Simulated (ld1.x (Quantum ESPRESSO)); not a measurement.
# A PAW potential for neodymium, from input to tests

Do these settings give a usable potential? It is generated, then checked for transferability, scattering, ghosts and hardness.

Program: ld1.x (Quantum ESPRESSO) 7.5. Reference atom: PBE, scalar-relativistic, spherical and spin-unpolarised. All values are calculated.

## 1. The design

The settings as typed:

| Property | Result |
| --- | --- |
| element | neodymium (Nd, Z = 60) |
| type | PAW |
| frozen core | [Kr] 4d10 |
| valence charge | 14 |
| reference configuration | 4f4 5s2 5p6 5d0 6s2 6p0 |
| partial waves | 5s (bound): rcut 2.00, rcutus 2.35 bohr; 6s (bound): rcut 2.00, rcutus 2.35 bohr; 5p (bound): rcut 2.55, rcutus 2.90 bohr; 6p (bound, empty): rcut 2.55, rcutus 2.90 bohr; 5d (bound, empty): rcut 2.90, rcutus 3.75 bohr; 5d channel at 0.45 Ry: rcut 2.90, rcutus 3.75 bohr; 4f (bound): rcut 1.50, rcutus 1.65 bohr; 4f channel at 2.85 Ry: rcut 1.50, rcutus 1.65 bohr |
| local potential | all-electron potential smoothed inside 2.95 bohr (lloc = -1) |
| core correction | not asked for |
| augmentation charge | PSQ, inside the norm-conserving radii |

An earlier all-electron run gives the scale for the radii.

All-electron outer shells of the reference configuration (PBE, scalar-relativistic, ld1.x):

```json
{"shell": "4p", "level (eV)": "-225.97", "outermost node (bohr)": "0.32", "outermost maximum (bohr)": "0.59"}
{"shell": "4d", "level (eV)": "-116.67", "outermost node (bohr)": "0.29", "outermost maximum (bohr)": "0.62"}
{"shell": "5s", "level (eV)": "-40.46", "outermost node (bohr)": "0.72", "outermost maximum (bohr)": "1.32"}
{"shell": "5p", "level (eV)": "-22.09", "outermost node (bohr)": "0.77", "outermost maximum (bohr)": "1.50"}
{"shell": "6s", "level (eV)": "-3.50", "outermost node (bohr)": "1.77", "outermost maximum (bohr)": "3.78"}
{"shell": "5d", "level (eV)": "-1.92", "outermost node (bohr)": "0.88", "outermost maximum (bohr)": "2.24"}
{"shell": "4f", "level (eV)": "-1.75", "outermost node (bohr)": "–", "outermost maximum (bohr)": "0.67"}
{"shell": "6p", "level (eV)": "-1.23", "outermost node (bohr)": "2.14", "outermost maximum (bohr)": "5.04"}
```

## 2. Generating the potential

Nd.in

```
 &input
   title='Nd', zed=60., rel=1, dft='PBE', iswitch=3,
   config='[Xe] 4f4 5d0 6s2 6p0',
   nld=4, rlderiv=4.05, eminld=-5.0, emaxld=5.0, deld=0.02
 /
 &inputp
   pseudotype=3, lpaw=.true., tm=.true., lloc=-1, rcloc=2.95,
   nlcc=.false.,
   which_augfun='PSQ', rmatch_augfun_nc=.true.,
   file_pseudopw='Nd.UPF', file_wfcaegen='ae.wfc', file_wfcncgen='nc.wfc', file_beta='beta', file_chi='chi', file_wfcusgen='us.wfc'
 /
8
5S  1  0   2.00   0.00  2.00  2.35  0.0
6S  2  0   2.00   0.00  2.00  2.35  0.0
5P  2  1   6.00   0.00  2.55  2.90  0.0
6P  3  1   0.00   0.00  2.55  2.90  0.0
5D  3  2   0.00   0.00  2.90  3.75  0.0
5D  3  2   0.00   0.45  2.90  3.75  0.0
4F  4  3   4.00   0.00  1.50  1.65  0.0
4F  4  3   0.00   2.85  1.50  1.65  0.0
 &test
   configts(1)='4f4 5s2 5p6 5d0 6s2 6p0'
 /
```

The run is started by

```console
$ ld1.x < Nd.in > Nd.out
```

What the program wrote to Nd.out (without the banner and most projector matrices):

```text
     Program LD1 v.7.5
     --------------------------- All-electron run ----------------------------

     Nd
     scalar relativistic calculation

     atomic number is 60.00
     dft =PBE   lsd =0 sic =0 latt =0  beta=0.20 tr2=1.0E-14
     Exchange-correlation= PBE
                           (   1   4   3   4   0   0   0)
     mesh =1257 r(mesh) = 100.04854 a.u. xmin = -7.00 dx = 0.01250
     1 Ry =  13.60569312 eV, c = 137.03599908

     n l     nl                  e(Ry)          e(Ha)          e(eV)
     1 0     1S 1( 2.00)     -3190.1189     -1595.0594    -43403.7785
     2 0     2S 1( 2.00)      -515.9784      -257.9892     -7020.2431
     2 1     2P 1( 6.00)      -461.2298      -230.6149     -6275.3515
     3 0     3S 1( 2.00)      -111.9436       -55.9718     -1523.0700
     3 1     3P 1( 6.00)       -94.6801       -47.3401     -1288.1884
     4 0     4S 1( 2.00)       -22.2614       -11.1307      -302.8824
     4 1     4P 1( 6.00)       -16.6084        -8.3042      -225.9694
     3 2     3D 1(10.00)       -70.7413       -35.3706      -962.4844
     5 0     5S 1( 2.00)        -2.9740        -1.4870       -40.4628
     5 1     5P 1( 6.00)        -1.6235        -0.8117       -22.0885
     4 2     4D 1(10.00)        -8.5754        -4.2877      -116.6739
     4 3     4F 1( 4.00)        -0.1287        -0.0644        -1.7511
     5 2     5D 1( 0.00)        -0.1409        -0.0705        -1.9173
     6 0     6S 1( 2.00)        -0.2574        -0.1287        -3.5017
     6 1     6P 1( 0.00)        -0.0905        -0.0453        -1.2318

     final scf error:  2.1E-15 reached in  33 iterations

     Etot =  -19247.976098 Ry,   -9623.988049 Ha, -261882.056035 eV

     Ekin =   20487.125564 Ry,   10243.562782 Ha,  278741.543394 eV
     Encl =  -46749.361189 Ry,  -23374.680594 Ha, -636057.462031 eV
     Eh   =    7458.516287 Ry,    3729.258143 Ha,  101478.283748 eV
     Exc  =    -444.256760 Ry,    -222.128380 Ha,   -6044.421145 eV

     normalization and overlap integrals

     s(1S/1S) =  1.000000  <r> =   0.0236  <r2> =    0.0008  r(max) =   0.0151
     s(2S/2S) =  1.000000  <r> =   0.1010  <r2> =    0.0120  r(max) =   0.0857
     s(2P/2P) =  1.000000  <r> =   0.0888  <r2> =    0.0096  r(max) =   0.0693
     s(3S/3S) =  1.000000  <r> =   0.2663  <r2> =    0.0810  r(max) =   0.2449
     s(3P/3P) =  1.000000  <r> =   0.2645  <r2> =    0.0811  r(max) =   0.2389
     s(4S/4S) =  1.000000  <r> =   0.6073  <r2> =    0.4161  r(max) =   0.5659
     s(4P/4P) =  1.000000  <r> =   0.6431  <r2> =    0.4703  r(max) =   0.5875
     s(3D/3D) =  1.000000  <r> =   0.2417  <r2> =    0.0688  r(max) =   0.1956
     s(5S/5S) =  1.000000  <r> =   1.4729  <r2> =    2.4409  r(max) =   1.3240
     s(5P/5P) =  1.000000  <r> =   1.7289  <r2> =    3.3995  r(max) =   1.5003
     s(4D/4D) =  1.000000  <r> =   0.7070  <r2> =    0.5802  r(max) =   0.6176
     s(4F/4F) =  1.000001  <r> =   1.1296  <r2> =    1.8440  r(max) =   0.6657
     s(5D/5D) =  1.000000  <r> =   3.3226  <r2> =   13.7749  r(max) =   2.2382
     s(6S/6S) =  1.000000  <r> =   4.4360  <r2> =   22.3352  r(max) =   3.7835
     s(6P/6P) =  1.000000  <r> =   6.1391  <r2> =   43.2793  r(max) =   5.0438

     ------------------------ End of All-electron run ------------------------

     --------------------- Generating PAW atomic setup --------------------

      Generating local potential from pseudized AE potential:
      Matching radius rcloc =   2.9500

      Local pseudo, rcloc= 2.947 Estimated cut-off energy=     2.87 Ry

      Computing core charge for PAW:

       r > 0.99 : true rho core
       r < 0.99 : rho core = a sin(br)/r    a=  22.66  b=   2.71

      Integrated core pseudo-charge :  10.72
      Wfc-us  5S rcutus= 2.353  Estimated cut-off energy=     9.96 Ry
      Wfc-us  6S rcutus= 2.353  Estimated cut-off energy=    19.99 Ry
      Wfc-us  5P rcutus= 2.874  Estimated cut-off energy=    10.43 Ry
      Wfc-us  6P rcutus= 2.874  Estimated cut-off energy=    19.41 Ry
      Wfc-us  5D rcutus= 3.784  Estimated cut-off energy=     8.02 Ry
      Wfc-us  5D rcutus= 3.784  Estimated cut-off energy=    14.13 Ry
      Wfc-us  4F rcutus= 1.658  Estimated cut-off energy=    57.60 Ry
      Wfc-us  4F rcutus= 1.658  Estimated cut-off energy=    50.62 Ry

     Required augmentation: PSQ   radius:    3.750000

     Q pseudized with Bessel functions
     Expected ecutrho=     273.3169 due to l1=  3   l2=  3

     Estimated PAW energy = -536.963302 Ryd

     The PAW screened D coefficients
     1.36593     0.85575     0.00000     0.00000     0.00000     0.00000
     0.00000     0.00000
     0.85575     0.30120     0.00000     0.00000     0.00000     0.00000
     0.00000     0.00000
     0.00000     0.00000    -0.78742     0.09291     0.00000     0.00000
     0.00000     0.00000
     0.00000     0.00000     0.09291    -0.07645     0.00000     0.00000
     0.00000     0.00000
     0.00000     0.00000     0.00000     0.00000    -0.12014    -0.02527
     0.00000     0.00000
     0.00000     0.00000     0.00000     0.00000    -0.02527    -0.17903
     0.00000     0.00000
     0.00000     0.00000     0.00000     0.00000     0.00000     0.00000
    -2.60893     0.32665
     0.00000     0.00000     0.00000     0.00000     0.00000     0.00000
     0.32665     0.46012

     The PAW descreened D coefficients (US)
    -0.96870    -0.52383     0.00000     0.00000     0.00000     0.00000
     0.00000     0.00000
    -0.52383    -0.77763     0.00000     0.00000     0.00000     0.00000
     0.00000     0.00000
     0.00000     0.00000     1.32260    -0.38950     0.00000     0.00000
     0.00000     0.00000
     0.00000     0.00000    -0.38950    -0.86586     0.00000     0.00000
     0.00000     0.00000
     0.00000     0.00000     0.00000     0.00000     0.40210     0.53796
     0.00000     0.00000
     0.00000     0.00000     0.00000     0.00000     0.53796     0.07447
     0.00000     0.00000
     0.00000     0.00000     0.00000     0.00000     0.00000     0.00000
     1.29003     2.84688
     0.00000     0.00000     0.00000     0.00000     0.00000     0.00000
     2.84688     2.05273

     ------------------- End of pseudopotential generation -------------------

     [... the all-electron block is printed once more ...]


     Computing logarithmic derivative in   4.05287
     Computing logarithmic derivative in   4.05287
     Computing the partial wave expansion
     R is outside the sphere for l=    0 j= 0.00
     R is outside the sphere for l=    0 j= 0.00
     R is outside the sphere for l=    1 j= 0.00
     R is outside the sphere for l=    1 j= 0.00
     R is outside the sphere for l=    2 j= 0.00
     R is outside the sphere for l=    2 j= 0.00
     R is outside the sphere for l=    3 j= 0.00
     R is outside the sphere for l=    3 j= 0.00

     ---------------------- Testing the pseudopotential ----------------------

     Nd
     scalar relativistic calculation

     atomic number is 60.00   valence charge is 14.00
     dft = SLA  PW   PBX  PBC   lsd =0 sic =0 latt =0  beta=0.20 tr2=1.0E-14
     mesh =1257 r(mesh) = 100.04854 xmin = -7.00 dx = 0.01250

     n l     nl             e AE (Ry)        e PS (Ry)    De AE-PS (Ry)
     4 3     4F   1( 4.00)       -0.12871       -0.12888        0.00017
     1 0     5S   1( 2.00)       -2.97396       -2.97416        0.00019
     2 1     5P   1( 6.00)       -1.62347       -1.62369        0.00022
     3 2     5D   1( 0.00)       -0.14092       -0.14100        0.00008
     2 0     6S   1( 2.00)       -0.25737       -0.25741        0.00004
     3 1     6P   1( 0.00)       -0.09054       -0.09057        0.00003

     eps = 1.6E-15  iter = 12

     Etot =  -19247.976098 Ry,   -9623.988049 Ha, -261882.056035 eV
     Etotps =  -536.963310 Ry,    -268.481655 Ha,   -7305.758008 eV

     Ekin =     221.107867 Ry,     110.553933 Ha,    3008.325780 eV
     Encl =    -415.076021 Ry,    -207.538011 Ha,   -5647.396968 eV
     Ehrt =     101.261903 Ry,      50.630952 Ha,    1377.738378 eV
     Ecxc =    -444.257058 Ry,    -222.128529 Ha,   -6044.425198 eV

     ---------------------- End of pseudopotential test ----------------------
```

Wall time 2.9 s (1 thread, shared host). This counts the later configuration tests of the new file too.

All-electron and pseudo partial waves u(r) = r·R(r), from the program's wave files:

| r (bohr) | 6s AE | 6s PS | 4f AE | 4f PS |
| --- | --- | --- | --- | --- |
| 0.188 | -0.1024 | -0.1857 | 0.2338 | 0.0025 |
| 0.375 | 0.0994 | -0.3420 | 0.7054 | 0.0351 |
| 0.562 | 0.1216 | -0.4477 | 0.9295 | 0.1410 |
| 0.750 | -0.0477 | -0.4913 | 0.9400 | 0.3223 |
| 0.938 | -0.1921 | -0.4723 | 0.8593 | 0.5138 |
| 1.125 | -0.2461 | -0.4023 | 0.7558 | 0.6290 |
| 1.312 | -0.2219 | -0.2982 | 0.6551 | 0.6330 |
| 1.500 | -0.1472 | -0.1775 | 0.5640 | 0.5639 |
| 1.688 | -0.0479 | -0.0558 | 0.4846 | 0.4846 |
| 1.875 | 0.0572 | 0.0571 | 0.4169 | 0.4169 |
| 2.062 | 0.1576 | 0.1583 | 0.3594 | 0.3594 |
| 2.250 | 0.2478 | 0.2478 | 0.3106 | 0.3106 |
| 2.438 | 0.3247 | 0.3247 | 0.2696 | 0.2696 |
| 2.625 | 0.3875 | 0.3875 | 0.2352 | 0.2352 |
| 2.812 | 0.4373 | 0.4373 | 0.2062 | 0.2062 |
| 3.000 | 0.4756 | 0.4756 | 0.1815 | 0.1815 |
| 3.188 | 0.5034 | 0.5034 | 0.1606 | 0.1606 |
| 3.375 | 0.5222 | 0.5222 | 0.1429 | 0.1429 |
| 3.562 | 0.5333 | 0.5333 | 0.1278 | 0.1278 |
| 3.750 | 0.5377 | 0.5377 | 0.1146 | 0.1146 |
| 3.938 | 0.5363 | 0.5363 | 0.1032 | 0.1032 |
| 4.125 | 0.5301 | 0.5301 | 0.0932 | 0.0932 |
| 4.312 | 0.5197 | 0.5197 | 0.0844 | 0.0844 |
| 4.500 | 0.5060 | 0.5060 | 0.0765 | 0.0765 |
| 4.688 | 0.4894 | 0.4894 | 0.0695 | 0.0695 |
| 4.875 | 0.4709 | 0.4709 | 0.0632 | 0.0632 |

## 3. Transferability test

Nd.test.in

```
 &input
   title='Nd', zed=60., rel=1, dft='PBE', iswitch=2,
   config='[Xe] 4f4 5d0 6s2 6p0'
 /
 &test
   file_pseudo='Nd.UPF', nconf=8,
   configts(1)='4f4 5s2 5p6 5d0 6s2 6p0',
   configts(2)='4f4 5s2 5p6 5d0 6s1 6p0',
   configts(3)='4f4 5s2 5p6 5d0 6s0 6p0',
   configts(4)='4f3 5s2 5p6 5d0 6s0 6p0',
   configts(5)='4f4 5s2 5p6 5d1 6s0 6p0',
   configts(6)='4f4 5s2 5p6 5d0 6s1.5 6p0',
   configts(7)='4f4 5s1 5p6 5d0 6s2 6p0',
   configts(8)='4f2 5s2 5p6 5d0 6s0 6p0'
 /
```

The run is started by

```console
$ ld1.x < Nd.test.in > Nd.test.out
```

Nd.test.out, the pseudopotential blocks:

```text
     ---------------------- Testing the pseudopotential ----------------------

     Nd
     scalar relativistic calculation

     atomic number is 60.00   valence charge is 14.00
     dft =SLA  PW   PBX  PBC   lsd =0 sic =0 latt =0  beta=0.20 tr2=1.0E-14
     mesh =1257 r(mesh) = 100.04854 xmin = -7.00 dx = 0.01250

     n l     nl             e AE (Ry)        e PS (Ry)    De AE-PS (Ry)
     4 3     4F   1( 4.00)       -0.12871       -0.12888        0.00017
     1 0     5S   1( 2.00)       -2.97396       -2.97416        0.00019
     2 1     5P   1( 6.00)       -1.62347       -1.62369        0.00022
     3 2     5D   1( 0.00)       -0.14092       -0.14100        0.00008
     2 0     6S   1( 2.00)       -0.25737       -0.25741        0.00004
     3 1     6P   1( 0.00)       -0.09054       -0.09057        0.00003

     eps = 1.0E-15  iter = 12

     Etot =  -19247.976098 Ry,   -9623.988049 Ha, -261882.056035 eV
     Etotps =  -536.963310 Ry,    -268.481655 Ha,   -7305.758008 eV

     Ekin =     221.107867 Ry,     110.553933 Ha,    3008.325781 eV
     Encl =    -415.076021 Ry,    -207.538011 Ha,   -5647.396970 eV
     Ehrt =     101.261903 Ry,      50.630952 Ha,    1377.738378 eV
     Ecxc =    -444.257058 Ry,    -222.128529 Ha,   -6044.425198 eV

     ---------------------- End of pseudopotential test ----------------------
```

7 tests gave no usable energy difference (4f4 5s2 5p6 5d0 6s1 6p0; 4f4 5s2 5p6 5d0 6s0 6p0; 4f3 5s2 5p6 5d0 6s0 6p0; 4f4 5s2 5p6 5d1 6s0 6p0; others); the test run stopped with "negative rho".

## 4. Does it scatter like the atom?

Taken from the files of the generation run. The phase is arctan(r·u′/u) with u = r·R, unwrapped, with energies in Ry. A pole is an energy at which the radial function vanishes at the test radius. The pseudo phase is shifted by a multiple of π to meet the all-electron one at the reference energy. Levels narrower than the energy grid can be missing from the poles. Left out: s, where the overlap operator is not positive , so their phases aren't trusted. The last column is the largest difference on the grid between −1 and +1 Ry.

| channel | radius (bohr) | reference (Ry) | poles AE | poles PS | window around the reference with phases within 0.05 rad (Ry) | largest difference near zero (rad) |
| --- | --- | --- | --- | --- | --- | --- |
| p | 4.05 | -0.09 | -1.60, 1.36 | -1.60, 1.14, 3.02 | below 1.2 | 0.034 |
| d | 4.05 | -0.14 | 0.12, 2.73 | 0.12, 1.34 | below 0.8 | 0.488 |
| f | 4.05 | -0.13 | -0.11, 1.83, 4.83 | -0.11, 1.84, 4.95 | the whole range | 0.027 |

Phases (rad) along the scan:

| E (Ry) | d AE | d PS | f AE | f PS |
| --- | --- | --- | --- | --- |
| -5.00 | 1.459 | 1.457 | 1.464 | 1.464 |
| -4.48 | 1.453 | 1.450 | 1.458 | 1.458 |
| -3.96 | 1.445 | 1.442 | 1.452 | 1.452 |
| -3.44 | 1.436 | 1.433 | 1.444 | 1.444 |
| -2.92 | 1.424 | 1.420 | 1.434 | 1.434 |
| -2.40 | 1.408 | 1.403 | 1.422 | 1.422 |
| -1.88 | 1.385 | 1.380 | 1.405 | 1.405 |
| -1.36 | 1.348 | 1.342 | 1.382 | 1.382 |
| -0.84 | 1.269 | 1.262 | 1.346 | 1.346 |
| -0.32 | 0.773 | 0.765 | 1.262 | 1.262 |
| 0.20 | -1.635 | -1.636 | -1.967 | -1.965 |
| 0.72 | -1.935 | -1.951 | -2.773 | -2.747 |
| 1.24 | -3.366 | -4.573 | -4.434 | -4.425 |
| 1.76 | -4.470 | -5.018 | -4.692 | -4.689 |
| 2.28 | -4.641 | -5.809 | -4.827 | -4.826 |
| 2.80 | -4.721 | -7.222 | -5.093 | -5.093 |
| 3.32 | -4.787 | -7.558 | -7.208 | -7.196 |
| 3.84 | -4.879 | -7.673 | -7.698 | -7.691 |
| 4.36 | -5.166 | -7.731 | -7.802 | -7.794 |
| 4.88 | -7.215 | -7.767 | -7.859 | -7.848 |

## 5. Cutoff and ghost test in a Bessel basis

This step uses the generator's waves and projectors in a separate script. Basis: spherical Bessel functions vanishing at 20 bohr, q² up to the cutoff; potential fixed at the reference.

No cutoffs are read. The overlap operator is not positive in s (lowest eigenvalue -0.390), so the test is not defined there. The ghost test is not conclusive.

## 6. Outcome

| quantity | value |
| --- | --- |
| cutoffs | not determined |
| bound ghosts | not determined |
| configuration tests | no usable energy difference |
| largest phase difference near zero energy, channels read | 0.488 rad |
| lowest eigenvalue of the overlap (Bessel basis) | -0.390 (s) |
| density cutoff estimated by the generator | 273 Ry |

What this shows: The overlap operator is not positive definite in s, so a plane-wave run would break down once the basis is large enough. The test run broke off, so later configurations gave nothing; no test gave an energy difference. No cutoffs are read. Ghosts could not be judged. Near zero energy the largest phase difference among the channels read is 0.49 rad, in the d channel. In the d channel the atom's pole at 2.73 Ry sits lower, at 1.34 Ry, in the pseudo curve. All of this concerns the isolated atom, not yet a solid.
